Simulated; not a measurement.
# ScHg: a sweep of LAPW's basis error target

The task here is to estimate one member of a computed series from the others.

Computed with an electronic-structure code (DFT, PBE, all-electron LAPW, scalar-relativistic, unless a step's input says otherwise).

## Starting point

Symmetry: Pm-3m, No. 221, cubic system. Conventional cell: a = 3.480 Å, b = 3.480 Å, c = 3.480 Å, α = 90.00°, β = 90.00°, γ = 90.00°. Sc (site symmetry m-3m) has 8 Hg at 3.01 Å in its first shell of neighbours. Hg (site symmetry m-3m) is surrounded by 8 Sc at 3.01 Å.

Structure file:

```
CELL_PARAMETERS angstrom
3.48000 0.00000 0.00000
0.00000 3.48000 0.00000
0.00000 0.00000 3.48000
ATOMIC_POSITIONS crystal
Sc 0.50000 0.50000 0.50000
Hg 0.00000 0.00000 0.00000
```

The cell comes from a crystallographic database entry that wasn't checked; take it as a given geometry, which may be far from equilibrium.

Atoms are numbered in the order of the input: Sc1, Hg2.

Set-up of the first run:

input.yaml reads:

```yaml
crystal:
  lattice:
    - [3.48, 0.0, 0.0]
    - [0.0, 3.48, 0.0]
    - [0.0, 0.0, 3.48]
  atoms:
    - { symbol: Sc, position: [0.5, 0.5, 0.5] }
    - { symbol: Hg, position: [0.0, 0.0, 0.0] }
kpoints:
  mp_grid: { grid: [12, 12, 12] }
scf:
  occupations: { method: fermi_dirac, width: 0.08 }
hamiltonian:
  xc: pbe
  pseudopotentials: { kind: all_electron, lapw: { basis_error: 0.03 } }
output:
  forces: true
  stress: true
  eigenvalues: true
```

Command:

```bash
$ dft run input.yaml --threads 1 --pin off --max-ram 2048MiB --backend cpu --events-out ev --progress --plain --runs-dir out
```

Steps of the session up to this table: With basis error target 0.03 eV/atom; With basis error target 0.01 eV/atom; With basis error target 0.003 eV/atom; With basis error target 0.0001 eV/atom.

One of the session's tables, all rows but one given; the rest of the session is left out.

It belongs to the step «The sweep in one table». 

| basis error target (eV/atom) | pressure (GPa) |
| --- | --- |
| 0.03 | 3.23 |
| 0.01 | ? |
| 0.003 | 3.20 |
| 0.0001 | 3.20 |

Q: Estimate the row for basis error target (eV/atom) = 0.01 from the others.

Worked estimate for «pressure (GPa)». A straight line through the neighbours (0.03, 3.23) and (0.003, 3.20) gives 3.23 + (3.20 − 3.23) × (0.01 − 0.03) / (0.003 − 0.03) = 3.21; a parabola fitted to 3 rows on both sides gives 3.20.

As computed: pressure (GPa): 3.21. In «pressure (GPa)» the line misses by 0.00 and the parabola by -0.01.

Energies are those extrapolated to zero smearing.

Cost: 4 timed runs behind this (inputs of 2 atoms) took 11 to 36 s of wall time each, on one thread of Arm Neoverse V1. The hosts were shared with other jobs. The program was a development build.
